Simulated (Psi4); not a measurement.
# CH5AlO2 (SMILES C[Al](O)O): OMP2/def2-SVP (density fitting for correlation)

Aim: the vertical ionisation energy of CH5AlO2 at OMP2/def2-SVP (density fitting for correlation), from 2 runs. 

The results are computed with Psi4 1.11.

### 1 The molecule

CH5AlO2 has 9 atoms, charge 0, and is taken as a singlet. As SMILES, `C[Al](O)O`. Geometry: relaxed at PBE0-D4/def2-TZVP. This is one conformer, not always the lowest.

Bond lengths: C1–Al2 1.933 Å, Al2–O3 1.698 Å, Al2–O4 1.698 Å, C1–H5 1.093 Å, C1–H6 1.092 Å, C1–H7 1.094 Å, O3–H8 0.954 Å, O4–H9 0.955 Å. Some angles: C1–Al2–O3 118.6°, C1–Al2–O4 119.1°, O3–Al2–O4 122.3°, Al2–C1–H5 111.1°, Al2–C1–H6 111.7°, Al2–C1–H7 110.8°, Al2–O3–H8 125.6°, Al2–O4–H9 125.4°, H5–C1–H6 108.4°, H5–C1–H7 106.8°.

### 2 A single-point energy at OMP2/def2-SVP (density fitting for correlation)

Contents of run.py:

```python
import numpy as np
from ase.calculators.psi4 import Psi4
from ase import Atoms

mol = Atoms(['C', 'Al', 'O', 'O', 'H', 'H', 'H', 'H', 'H'], positions=[
    [-0.025110, 1.109820, -1.034090],
    [-0.001290, -0.302910, 0.285630],
    [0.957740, -1.672870, -0.006720],
    [-0.933740, -0.131550, 1.694140],
    [-0.226970, 0.712350, -2.032300],
    [-0.780650, 1.863510, -0.803740],
    [0.945840, 1.611200, -1.084700],
    [1.048330, -2.422320, 0.577320],
    [-0.984140, -0.767250, 2.404460],
])
calc = Psi4(atoms=mol, method='omp2', basis='def2-SVP', memory='2200MB', num_threads=1, charge=0, multiplicity=1, label='psi4-calc', reference='rhf')
calc.psi4.set_options({'puream': True, 'e_convergence': 1e-09, 'd_convergence': 1e-08, 'scf_type': 'pk', 'num_frozen_docc': 8})
mol.calc = calc

print(f'energy: {mol.get_potential_energy():.6f} eV')
```

Command:

```console
$ python run.py
```

psi4-calc.dat:

```text
[...]
  Running in c1 symmetry.
[...]
  Nuclear repulsion =  158.332931051724813
[...]
  Multiplicity = 1
[...]
  Nalpha       = 20
  Nbeta        = 20
[...]
    Number of basis functions: 85
[...]
   @RHF iter   1:  -432.08571413157961   -1.18725e+00   8.60395e-03 DIIS/ADIIS
[...]
   @RHF iter  11:  -432.31988542444259   -1.08002e-11   8.08870e-09 DIIS
[...]
    Orbital Energies [Eh]
    ---------------------
    Doubly Occupied:
       1A    -58.438295     2A    -20.524537     3A    -20.524263
       4A    -11.192695     5A     -4.873078     6A     -3.192963
       7A     -3.191483     8A     -3.189579     9A     -1.281447
      10A     -1.270923    11A     -0.904544    12A     -0.685058
      13A     -0.664780    14A     -0.540261    15A     -0.536403
      16A     -0.534279    17A     -0.501119    18A     -0.488896
      19A     -0.483253    20A     -0.430644
[...]
  @RHF Final Energy:  -432.31988542444259
   => Energetics <=
    Nuclear Repulsion Energy =            158.3329310517248132
    One-Electron Energy =                -914.4086326945000565
    Two-Electron Energy =                 323.7558162183326544
    Total Energy =                       -432.3198854244425888
[...]
 Multipole Moments:
 ------------------------------------------------------------------------------------
     Multipole            Electronic (a.u.)      Nuclear  (a.u.)        Total (a.u.)
 ------------------------------------------------------------------------------------
 L = 1.  Multiply by 2.5417464519 to convert [e a0] to [Debye]
 Dipole X            :          0.0235270            0.0010824            0.0246095
 Dipole Y            :         -2.9532573            2.3336815           -0.6195757
 Dipole Z            :          2.7729091           -2.1954114            0.5774977
 Magnitude           :                                                    0.8473389
[...]
	Warning: cc_lambda option is changed to TRUE
	For this residual convergence, default PCG convergence is:     1.00e-07
[...]
	DF-MP2 Total Energy (a.u.)         :  -432.90442891447401
[...]
	DF-MP2 Total Energy (a.u.)         :  -432.91068239954473
[...]
	DF-OMP2 Total Energy (a.u.)        :  -432.91068239955683
[...]
```

On the terminal:

```text
energy: -11780.099693 eV
```

Run time: 12 s. Hardware: 1 thread of Intel Xeon 6975P-C (Granite Rapids), shared host; peak memory 0.29 GiB.

### 3 The doublet cation at the same level

Contents of ch5alo2.xyz:

```xyz
9
CH5AlO2
C     -0.025110     1.109820    -1.034090
Al    -0.001290    -0.302910     0.285630
O      0.957740    -1.672870    -0.006720
O     -0.933740    -0.131550     1.694140
H     -0.226970     0.712350    -2.032300
H     -0.780650     1.863510    -0.803740
H      0.945840     1.611200    -1.084700
H      1.048330    -2.422320     0.577320
H     -0.984140    -0.767250     2.404460
```

Contents of run.py:

```python
import psi4

psi4.set_memory(2200000000)
psi4.set_num_threads(1)
psi4.core.set_output_file('run.log', False)

with open('ch5alo2.xyz') as f:
    atoms = ''.join(f.readlines()[2:])
molecule = psi4.geometry('1 2\n' + atoms + 'symmetry c1\nno_reorient\nno_com')

options = {'basis': 'def2-SVP', 'reference': 'uhf', 'puream': True, 'e_convergence': 1e-09, 'd_convergence': 1e-08, 'scf_type': 'pk', 'num_frozen_docc': 8, 'maxiter': 100}
psi4.set_options(options)

e_tot, wfn = psi4.energy("omp2", return_wfn=True)
print(f'omp2 energy: {e_tot:.10f} Eh')
```

Command:

```console
$ python run.py
```

run.log:

```text
[...]
  Running in c1 symmetry.
[...]
  Nuclear repulsion =  158.332931051724785
[...]
  Multiplicity = 2
[...]
  Nalpha       = 20
  Nbeta        = 19
[...]
    Number of basis functions: 85
[...]
   @UHF iter   1:  -431.75359493546887   -8.55129e-01   7.79730e-03 DIIS/ADIIS
[...]
   @UHF iter  14:  -431.95021610925869   -5.96856e-12   8.82868e-09 DIIS
[...]
   @S^2 Observed:                7.554614229E-01
[...]
    Orbital Energies [Eh]
    ---------------------
    Alpha Occupied:
       1A    -58.740452     2A    -20.721060     3A    -20.720656
       4A    -11.552478     5A     -5.169162     6A     -3.491278
       7A     -3.487274     8A     -3.484683     9A     -1.474467
      10A     -1.463089    11A     -1.273342    12A     -0.905190
      13A     -0.877926    14A     -0.865849    15A     -0.849501
      16A     -0.827674    17A     -0.730866    18A     -0.693892
      19A     -0.679840    20A     -0.672844
    Alpha Virtual:
      21A     -0.097906    22A     -0.084327    23A     -0.004153
      24A      0.000285    25A      0.022779    26A      0.035315
[...]
  @UHF Final Energy:  -431.95021610925869
   => Energetics <=
    Nuclear Repulsion Energy =            158.3329310517247848
    One-Electron Energy =                -904.2564173806306371
    Two-Electron Energy =                 313.9732702196471337
    Total Energy =                       -431.9502161092586903
  UHF NO Occupations:
  HONO-2 :   18  A 1.9996310
  HONO-1 :   19  A 1.9981523
[...]
 Multipole Moments:
 ------------------------------------------------------------------------------------
     Multipole            Electronic (a.u.)      Nuclear  (a.u.)        Total (a.u.)
 ------------------------------------------------------------------------------------
 L = 1.  Multiply by 2.5417464519 to convert [e a0] to [Debye]
 Dipole X            :         -0.0567701            0.0509848           -0.0057853
 Dipole Y            :         20.8894985          -20.2517791            0.6377193
 Dipole Z            :        -19.6214965           19.0277468           -0.5937497
 Magnitude           :                                                    0.8713542
[...]
	Warning: cc_lambda option is changed to TRUE
	For this residual convergence, default PCG convergence is:     1.00e-07
[...]
	DF-SCS-MP2 Total Energy (a.u.)     :  -432.49499472894422
	DF-SOS-MP2 Total Energy (a.u.)     :  -432.49048396962701
[...]
	DF-SCS-OMP2 Total Energy (a.u.)    :  -432.50124540731133
	DF-SOS-OMP2 Total Energy (a.u.)    :  -432.45352916600962
	DF-SCS(N)-OMP2 Total Energy (a.u.) :  -432.19326387296377
[...]
	DF-OMP2 Total Energy (a.u.)        :  -432.51131004844149
[...]
```

The script printed:

```text
omp2 energy: -432.5113100484 Eh
```

Run time: 35 s. Hardware: 1 thread of Intel Xeon 6975P-C (Granite Rapids), shared host; peak memory 0.28 GiB.

### 4 What came out

At OMP2/def2-SVP (density fitting for correlation), 8 core orbitals frozen:

| quantity | value |
| --- | --- |
| singlet CH5AlO2: total energy | -432.91068 Eh |
| singlet CH5AlO2: HOMO energy (Hartree–Fock orbitals) | -11.72 eV |
| singlet CH5AlO2: LUMO energy (Hartree–Fock orbitals) | 2.91 eV |
| singlet CH5AlO2: HOMO–LUMO gap (Hartree–Fock orbitals) | 14.63 eV |
| singlet CH5AlO2: correlation energy (8 core orbitals frozen) | -590.8 mEh |
| doublet cation: total energy | -432.51131 Eh |
| doublet cation: HOMO energy (Hartree–Fock orbitals) (highest over α and β) | -18.29 eV |
| doublet cation: LUMO energy (Hartree–Fock orbitals) (lowest over α and β) | -8.64 eV |
| doublet cation: correlation energy (8 core orbitals frozen) | -561.1 mEh |
| doublet cation: ⟨S²⟩ of the reference determinant | 0.755 |
| vertical ionisation energy (to the doublet cation) | 10.867 eV |

What this shows: Removing an electron at fixed nuclei costs 10.87 eV (1049 kJ/mol).
